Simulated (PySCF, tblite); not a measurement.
# C₄H₁₄GeSi: geometry, infrared bands and NMR shifts

Wanted: the infrared bands and NMR shifts of C₄H₁₄GeSi (`[CH3][GeH2][SiH2]C(C)C`), by calculation.

Programs: tblite 0.8.0 and PySCF 2.14.0, with density-fitted response routines of our own. Each step states its level of theory. These are calculated values for one molecule in the gas phase, unless marked as measured. Atoms count from 0, in the outputs and in this text.

**1. Starting geometry**

20 atoms, charge 0, multiplicity 1; geometry from: force field or distance geometry start.

Bonds of the start (Å): C0–Ge1 1.90, Ge1–Si2 2.27, Si2–C3 1.83, C3–C4 1.47, C3–C5 1.53, C0–H6 1.14, C0–H7 1.09, C0–H8 1.13, Ge1–H9 1.58, Ge1–H10 1.56, Si2–H11 1.49, Si2–H12 1.49, C3–H13 1.13, C4–H14 1.11, C4–H15 1.12, C4–H16 1.10, C5–H17 1.10, C5–H18 1.12, C5–H19 1.11.

**2. Optimising the geometry with GFN2-xTB**

The job: settings as JSON, then the geometry in Å.

```
{"job": {"kind": "relax", "xc": "GFN2-xTB", "basis": "xTB"}, "charge": 0, "multiplicity": 1}
C     -2.575600     0.624300    -0.175400
Ge    -1.904500    -1.148700    -0.197200
Si     0.346900    -1.433000    -0.131500
C      1.404200     0.021600    -0.458600
C      0.742800     1.283700    -0.834300
C      2.307900     0.287500     0.742700
H     -3.677600     0.572200    -0.454800
H     -2.081900     1.364300    -0.809900
H     -2.596000     0.972000     0.901400
H     -2.535600    -1.888500     1.052400
H     -2.464700    -1.895400    -1.451900
H      0.694600    -2.505300    -1.103200
H      0.694900    -1.996300     1.199700
H      2.123200    -0.259700    -1.277900
H      0.143700     1.771500    -0.035900
H      1.563500     2.010300    -1.080100
H      0.120700     1.195800    -1.737400
H      3.138300     0.892100     0.358600
H      2.760200    -0.671500     1.100900
H      1.789700     0.813800     1.570000
```

Run with:

```sh
$ OMP_NUM_THREADS=1 python probes_run.py task.json out
```

This one command runs all jobs of the session in turn.

Standard output:

```text
step      E/eV     max force
  0    -525.80445    2.648
  1    -526.10801    0.854
  2    -526.18170    0.588
  3    -526.22285    0.540
  4    -526.26583    0.528
  5    -526.29119    0.476
  6    -526.31010    0.318
  7    -526.32422    0.355
  8    -526.33741    0.301
  9    -526.34624    0.309
 10    -526.35207    0.191
 11    -526.35656    0.206
 12    -526.36102    0.221
 13    -526.36568    0.230
 14    -526.36950    0.176
 15    -526.37191    0.103
 16    -526.37383    0.147
 17    -526.37608    0.138
 18    -526.37871    0.141
 19    -526.38142    0.136
 20    -526.38395    0.119
 21    -526.38648    0.150
 22    -526.38942    0.229
 23    -526.39273    0.233
 24    -526.39555    0.150
 25    -526.39737    0.096
 26    -526.39871    0.083
 27    -526.40015    0.100
 28    -526.40186    0.097
 29    -526.40358    0.095
 30    -526.40503    0.080
 31    -526.40627    0.076
 32    -526.40740    0.093
 33    -526.40845    0.100
 34    -526.40939    0.082
 35    -526.41015    0.059
 36    -526.41079    0.057
 37    -526.41130    0.056
 38    -526.41167    0.039
 39    -526.41195    0.036
 40    -526.41221    0.041
 41    -526.41248    0.044
 42    -526.41278    0.036
 43    -526.41307    0.041
 44    -526.41331    0.040
 45    -526.41352    0.040
 46    -526.41374    0.033
 47    -526.41394    0.031
 48    -526.41418    0.035
 49    -526.41449    0.048
 50    -526.41491    0.057
 51    -526.41534    0.045
 52    -526.41568    0.035
 53    -526.41592    0.034
 54    -526.41612    0.041
 55    -526.41633    0.033
 56    -526.41655    0.033
 57    -526.41674    0.032
 58    -526.41700    0.044
 59    -526.41730    0.049
 60    -526.41761    0.038
 61    -526.41783    0.030
 62    -526.41803    0.034
 63    -526.41826    0.040
 64    -526.41851    0.045
 65    -526.41876    0.044
 66    -526.41897    0.032
 67    -526.41916    0.037
 68    -526.41933    0.029
 69    -526.41943    0.022
 70    -526.41950    0.021
 71    -526.41956    0.018
 72    -526.41965    0.026
 73    -526.41976    0.030
 74    -526.41986    0.025
 75    -526.41995    0.022
 76    -526.42002    0.019
 77    -526.42010    0.021
 78    -526.42019    0.021
 79    -526.42027    0.018
 80    -526.42035    0.021
 81    -526.42043    0.017
 82    -526.42050    0.015
 83    -526.42056    0.018
 84    -526.42062    0.019
 85    -526.42069    0.019
 86    -526.42080    0.023
 87    -526.42095    0.027
 88    -526.42114    0.033
 89    -526.42140    0.040
 90    -526.42177    0.049
 91    -526.42232    0.062
 92    -526.42301    0.066
 93    -526.42363    0.052
 94    -526.42401    0.035
 95    -526.42427    0.035
 96    -526.42451    0.033
 97    -526.42480    0.039
 98    -526.42513    0.061
 99    -526.42550    0.048
100    -526.42587    0.036
101    -526.42614    0.031
102    -526.42640    0.037
103    -526.42697    0.060
104    -526.42774    0.083
105    -526.42869    0.089
106    -526.42946    0.078
107    -526.42915    0.101
108    -526.43059    0.059
109    -526.43105    0.045
110    -526.43207    0.054
111    -526.43340    0.074
112    -526.43408    0.067
113    -526.43581    0.084
114    -526.43801    0.084
115    -526.44213    0.102
116    -526.44491    0.122
117    -526.43849    0.414
118    -526.44173    0.362
119    -526.43815    0.229
120    -526.44840    0.124
121    -526.44972    0.063
122    -526.45054    0.098
123    -526.45148    0.103
124    -526.45317    0.053
125    -526.45352    0.048
126    -526.45436    0.044
127    -526.45494    0.059
128    -526.45557    0.083
129    -526.45638    0.087
130    -526.45704    0.109
131    -526.45767    0.057
132    -526.45817    0.055
133    -526.45873    0.055
134    -526.45913    0.049
135    -526.45965    0.049
136    -526.45996    0.032
137    -526.46013    0.042
138    -526.46034    0.029
139    -526.46057    0.030
140    -526.46083    0.038
141    -526.46098    0.039
142    -526.46118    0.036
143    -526.46134    0.031
144    -526.46150    0.028
145    -526.46167    0.031
146    -526.46189    0.038
147    -526.46214    0.035
148    -526.46233    0.072
149    -526.46258    0.034
150    -526.46279    0.047
151    -526.46302    0.053
152    -526.46326    0.038
153    -526.46345    0.039
154    -526.46355    0.038
155    -526.46364    0.045
156    -526.46373    0.025
157    -526.46382    0.015
158    -526.46393    0.015
159    -526.46407    0.019
160    -526.46419    0.018
161    -526.46428    0.020
162    -526.46437    0.023
163    -526.46447    0.026
164    -526.46461    0.026
165    -526.46477    0.030
166    -526.46496    0.039
167    -526.46520    0.038
168    -526.46550    0.036
169    -526.46574    0.033
170    -526.46602    0.030
171    -526.46634    0.039
172    -526.46672    0.043
173    -526.46715    0.045
174    -526.46762    0.051
175    -526.46815    0.051
176    -526.46871    0.069
177    -526.46902    0.094
178    -526.46878    0.158
179    -526.47039    0.059
180    -526.47109    0.069
181    -526.47232    0.077
182    -526.47432    0.161
183    -526.47583    0.159
184    -526.47509    0.184
185    -526.47838    0.172
186    -526.47947    0.106
187    -526.48083    0.089
188    -526.48273    0.091
189    -526.48451    0.084
190    -526.48752    0.119
191    -526.49017    0.116
192    -526.49216    0.098
193    -526.49314    0.123
194    -526.49487    0.082
195    -526.49632    0.064
196    -526.49794    0.072
197    -526.49891    0.067
198    -526.49970    0.073
199    -526.50061    0.086
200    -526.50149    0.097
201    -526.50248    0.085
202    -526.50358    0.057
203    -526.50451    0.058
204    -526.50539    0.075
205    -526.50624    0.093
206    -526.50706    0.070
207    -526.50769    0.078
208    -526.50834    0.056
209    -526.50909    0.057
210    -526.50983    0.054
211    -526.51036    0.051
212    -526.51104    0.055
213    -526.51172    0.068
214    -526.51222    0.061
215    -526.51260    0.037
216    -526.51290    0.030
217    -526.51327    0.035
218    -526.51344    0.034
219    -526.51364    0.028
220    -526.51376    0.027
221    -526.51387    0.024
222    -526.51400    0.020
223    -526.51414    0.020
224    -526.51426    0.022
225    -526.51434    0.022
226    -526.51441    0.019
227    -526.51451    0.020
228    -526.51464    0.022
229    -526.51479    0.022
230    -526.51491    0.023
231    -526.51499    0.018
232    -526.51508    0.018
233    -526.51521    0.024
234    -526.51535    0.025
235    -526.51545    0.017
236    -526.51550    0.011
237    -526.51553    0.009
```

Along the way: (not every step is listed)

```csv
step,energy from step 0 (eV),largest force (eV/Å)
0,0.0000,2.6479
1,-0.3036,0.8535
2,-0.3773,0.5884
3,-0.4184,0.5400
4,-0.4614,0.5275
5,-0.4867,0.4759
6,-0.5057,0.3177
7,-0.5198,0.3550
8,-0.5330,0.3008
30,-0.6006,0.0798
52,-0.6112,0.0346
74,-0.6154,0.0254
96,-0.6201,0.0334
118,-0.6373,0.3617
140,-0.6564,0.0382
162,-0.6599,0.0230
184,-0.6706,0.1839
206,-0.7026,0.0697
228,-0.7102,0.0222
232,-0.7106,0.0185
233,-0.7108,0.0243
234,-0.7109,0.0253
235,-0.7110,0.0175
236,-0.7111,0.0114
237,-0.7111,0.0089
```

Distances of close pairs at the start and the end, largest changes first:

| bond | before (Å) | after (Å) | change (Å) |
| --- | --- | --- | --- |
| Si2–C3 | 1.828 | 1.909 | +0.082 |
| C0–Ge1 | 1.896 | 1.974 | +0.078 |
| Ge1–Si2 | 2.270 | 2.344 | +0.074 |
| Ge1–H9 | 1.583 | 1.512 | -0.071 |
| C3–C4 | 1.474 | 1.526 | +0.052 |
| C0–H6 | 1.138 | 1.087 | -0.051 |
| Ge1–H10 | 1.564 | 1.515 | -0.049 |
| C0–H8 | 1.132 | 1.088 | -0.044 |

The final coordinates are the input of the step that follows.

**3. Infrared spectrum with GFN2-xTB**

The job: settings as JSON, then the geometry in Å.

```
{"job": {"kind": "ir", "xc": "GFN2-xTB", "basis": "xTB"}, "charge": 0, "multiplicity": 1}
C     -3.246841     0.197045     0.116864
Ge    -1.869383    -1.010968    -0.618465
Si     0.162215    -0.962113     0.550468
C      1.487924    -0.028240    -0.457633
C      1.012914     1.382237    -0.793177
C      2.819982     0.021468     0.281161
H     -4.189750     0.098035    -0.414335
H     -2.927088     1.234070     0.046272
H     -3.426921    -0.023837     1.166415
H     -2.495266    -2.386692    -0.661439
H     -1.762326    -0.684141    -2.094034
H      0.651484    -2.314408     0.844607
H     -0.017295    -0.275066     1.838512
H      1.644526    -0.562096    -1.402430
H      0.869262     1.962489     0.116582
H      1.743627     1.901335    -1.412510
H      0.068630     1.354465    -1.337816
H      3.575738     0.534819    -0.312799
H      3.181167    -0.981133     0.497326
H      2.712252     0.553409     1.224001
```

Standard output:

```text
mode    cm-1     km/mol
  1      19.0      0.30
  2      46.4      0.10
  3      92.6      1.32
  4     115.0      1.06
  5     134.9      0.20
  6     219.0      0.15
  7     227.9      0.04
  8     232.3      0.88
  9     285.7      4.20
 10     331.5     31.01
 11     374.8      1.11
 12     396.3      7.38
 13     449.4     37.56
 14     573.1     77.55
 15     573.5      1.76
 16     585.0     56.11
 17     622.0    313.77
 18     664.7     22.63
 19     697.6    267.14
 20     776.4    381.00
 21     818.0     61.66
 22     829.4    102.49
 23     885.5    185.19
 24     944.7      3.72
 25     946.4     13.59
 26     991.9      0.84
 27    1034.3     15.78
 28    1133.9      2.53
 29    1177.9      0.66
 30    1272.6      1.76
 31    1304.7      0.25
 32    1332.4      1.96
 33    1411.7      2.94
 34    1425.0      0.65
 35    1469.6      0.29
 36    1472.0      0.10
 37    1495.4      0.80
 38    1507.8      2.31
 39    1510.0      1.29
 40    1514.5      5.60
 41    1870.7    387.92
 42    1937.8    585.64
 43    2187.5    328.16
 44    2211.6    307.69
 45    2908.7     46.81
 46    2991.9     44.98
 47    3002.9     41.55
 48    3006.7     44.85
 49    3007.7     54.22
 50    3010.1     29.63
 51    3016.1     15.51
 52    3021.1      7.23
 53    3028.0     66.24
 54    3036.0     30.49
```

Which atoms move in the most intense modes:

```
cm⁻¹  km/mol                                 atoms
 622   313.8  H9 44 %, H10 20 %, H11 11 %, H6 10 %
 698   267.1          H12 26 %, H11 26 %, Si2 23 %
 776   381.0                    H12 39 %, H11 37 %
 886   185.2                     H10 49 %, H9 46 %
1871   387.9                     H10 67 %, H9 32 %
1938   585.6                     H9 67 %, H10 32 %
2188   328.2                              H12 96 %
2212   307.7                              H11 96 %
```

**4. Nuclear shieldings: PBE0/pcSseg-1**

Settings changed since step 3:

```diff
@@ -1,2 +1,2 @@
-{"job": {"kind": "ir", "xc": "GFN2-xTB", "basis": "xTB"}, "charge": 0, "multiplicity": 1}
+{"job": {"kind": "nmr", "xc": "PBE0", "basis": "pcSseg-1"}, "charge": 0, "multiplicity": 1}
 C     -3.246841     0.197045     0.116864
```

With the program's defaults for keys left out, this is: GIAO PBE0/pcSseg-1 NMR shielding, non-relativistic, gas phase.

Standard output:

```text
coarse grid: 69160 points
cycle   1  E = -2526.4277479649  dE = -5.105e-01  |g| = 9.330e-01  |ddm| = 3.858e+00
cycle   2  E = -2526.3850236330  dE =  4.272e-02  |g| = 9.763e-01  |ddm| = 1.072e+00
cycle   3  E = -2526.5135359158  dE = -1.285e-01  |g| = 9.765e-02  |ddm| = 7.063e-01
cycle   4  E = -2526.5155758276  dE = -2.040e-03  |g| = 3.114e-02  |ddm| = 1.182e-01
cycle   5  E = -2526.5158030316  dE = -2.272e-04  |g| = 5.681e-03  |ddm| = 2.940e-02
cycle   6  E = -2526.5158097378  dE = -6.706e-06  |g| = 1.241e-03  |ddm| = 7.010e-03
final grid: 145008 points
cycle   7  E = -2526.5158163053  dE = -5.388e-09  |g| = 1.440e-03  |ddm| = 4.020e-03
cycle   8  E = -2526.5158160045  dE =  3.009e-07  |g| = 1.891e-03  |ddm| = 3.488e-03
cycle   9  E = -2526.5158168839  dE = -8.794e-07  |g| = 1.263e-04  |ddm| = 1.748e-03
cycle  10  E = -2526.5158168885  dE = -4.603e-09  |g| = 1.731e-05  |ddm| = 2.012e-04
cycle  11  E = -2526.5158168885  dE = -5.730e-11  |g| = 3.971e-06  |ddm| = 1.641e-05
converged SCF energy = -2526.5158168885

GIAO shielding tensors (ppm)
atom      isotropic    diamagn.    paramagn.     s11        s22        s33       span
  0 C      193.699     251.001     -57.302    189.844    192.442    198.811      8.967
  1 Ge    1601.798    2759.142   -1157.344   1543.935   1559.080   1702.379    158.445
  2 Si     402.574     882.040    -479.466    363.307    380.762    463.652    100.345
  3 C      170.618     251.064     -80.446    164.270    170.317    177.268     12.999
  4 C      164.734     250.245     -85.510    150.830    157.737    185.635     34.805
  5 C      163.304     245.830     -82.527    148.647    153.724    187.540     38.894
  6 H       31.279      27.949       3.330     25.452     27.717     40.670     15.218
  7 H       31.431      32.016      -0.585     25.688     29.736     38.867     13.179
  8 H       31.512      30.285       1.228     26.143     28.673     39.722     13.579
  9 H       28.097      30.527      -2.430     21.075     22.855     40.360     19.285
 10 H       28.088      31.560      -3.472     21.732     23.443     39.088     17.356
 11 H       27.712      30.474      -2.762     23.233     26.512     33.389     10.157
 12 H       28.100      30.831      -2.731     24.461     27.361     32.478      8.018
 13 H       30.676      32.972      -2.296     26.654     29.297     36.077      9.424
 14 H       30.928      32.445      -1.517     27.735     28.991     36.058      8.323
 15 H       30.396      30.942      -0.545     25.891     27.535     37.763     11.872
 16 H       30.279      33.083      -2.804     24.130     31.149     35.558     11.428
 17 H       30.339      28.595       1.744     25.672     27.545     37.801     12.130
 18 H       30.293      28.996       1.297     25.218     28.347     37.315     12.098
 19 H       30.810      29.760       1.050     26.888     29.181     36.361      9.473
```

Run time: 38 s. Hardware: 1 thread of Arm Neoverse V1, shared host; peak memory 0.87 GiB.

Shifts follow as δ = σ(reference) − σ, with reference shieldings (ppm) from runs at the same level and on the same kind of geometry: 1H TMS 31.72, 13C TMS 186.9, 29Si TMS 349.2, 73Ge GeMe4 1331. The references are single molecules in the gas phase. Atoms listed in one row are averaged.

```
                       atoms                               environment  σ (ppm)  δ (ppm)
                      C4, C5                             methyl carbon    164.0     22.9
                          C3                       sp3 CH bonded to Si    170.6     16.3
                          C0                methyl carbon bonded to Ge    193.7     -6.8
                    H11, H12     hydrogen on a silicon bonded to C, Ge    27.91     3.81
                     H9, H10   hydrogen on a germanium bonded to C, Si    28.09     3.62
H14, H15, H16, H17, H18, H19               hydrogen on a methyl carbon    30.51     1.21
                         H13        hydrogen on an sp3 CH bonded to Si    30.68     1.04
                  H6, H7, H8  hydrogen on a methyl carbon bonded to Ge    31.41     0.31
                         Ge1            germanium bonded to C, Si, 2 H     1602     -271
                         Si2              silicon bonded to C, Ge, 2 H    402.6    -53.4
```

The run also stored atomic charges by several schemes (e):

| atoms | Mulliken | IAO | Hirshfeld | ESP fit |
| --- | --- | --- | --- | --- |
| C0 | -0.54 | -0.66 | -0.20 | -0.42 |
| Ge1 | -0.10 | 0.34 | 0.24 | 0.41 |
| Si2 | 0.56 | 0.46 | 0.25 | -0.01 |
| C3 | -0.61 | -0.34 | -0.10 | 0.35 |
| C4, C5 | -0.24 | -0.41 | -0.12 | -0.50 |

Mayer bond orders: C0–Ge1 0.99, Ge1–Si2 0.89, Si2–C3 0.89, C3–C4 1.03, C3–C5 1.03.

**5. What came out**

| quantity | value |
| --- | --- |
| strongest single infrared mode (GFN2-xTB) | 1938 cm⁻¹, 586 km/mol |
| zero-point energy (GFN2-xTB) | 100.3 kcal/mol |
| 13C shifts against TMS (PBE0/pcSseg-1, means over atoms taken as alike) | 22.9, 16.3, -6.8 ppm |
| 1H shifts against TMS (PBE0/pcSseg-1, means over atoms taken as alike) | 3.81, 3.62, 1.21, 1.04, 0.31 ppm |
| 73Ge shifts against GeMe4 (PBE0/pcSseg-1) | -271 ppm |
| 29Si shifts against TMS (PBE0/pcSseg-1) | -53.4 ppm |

In words: Over 237 steps the energy fell by 0.711 eV; of the close pairs, Si2–C3 changed most, 1.828 to 1.909 Å. No mode is imaginary among the 54: a minimum at this level. The strongest single mode, at 1938 cm⁻¹, moves mainly H9. Unscaled tight-binding wavenumbers are off by several per cent, some by more. Its intensities can rank the bands wrongly. At PBE0/pcSseg-1: The largest span, 158 ppm, is at Ge1, where the paramagnetic term is -1157 ppm. Spin-orbit coupling is left out, which matters for shieldings and couplings at and beside the heavy atoms.
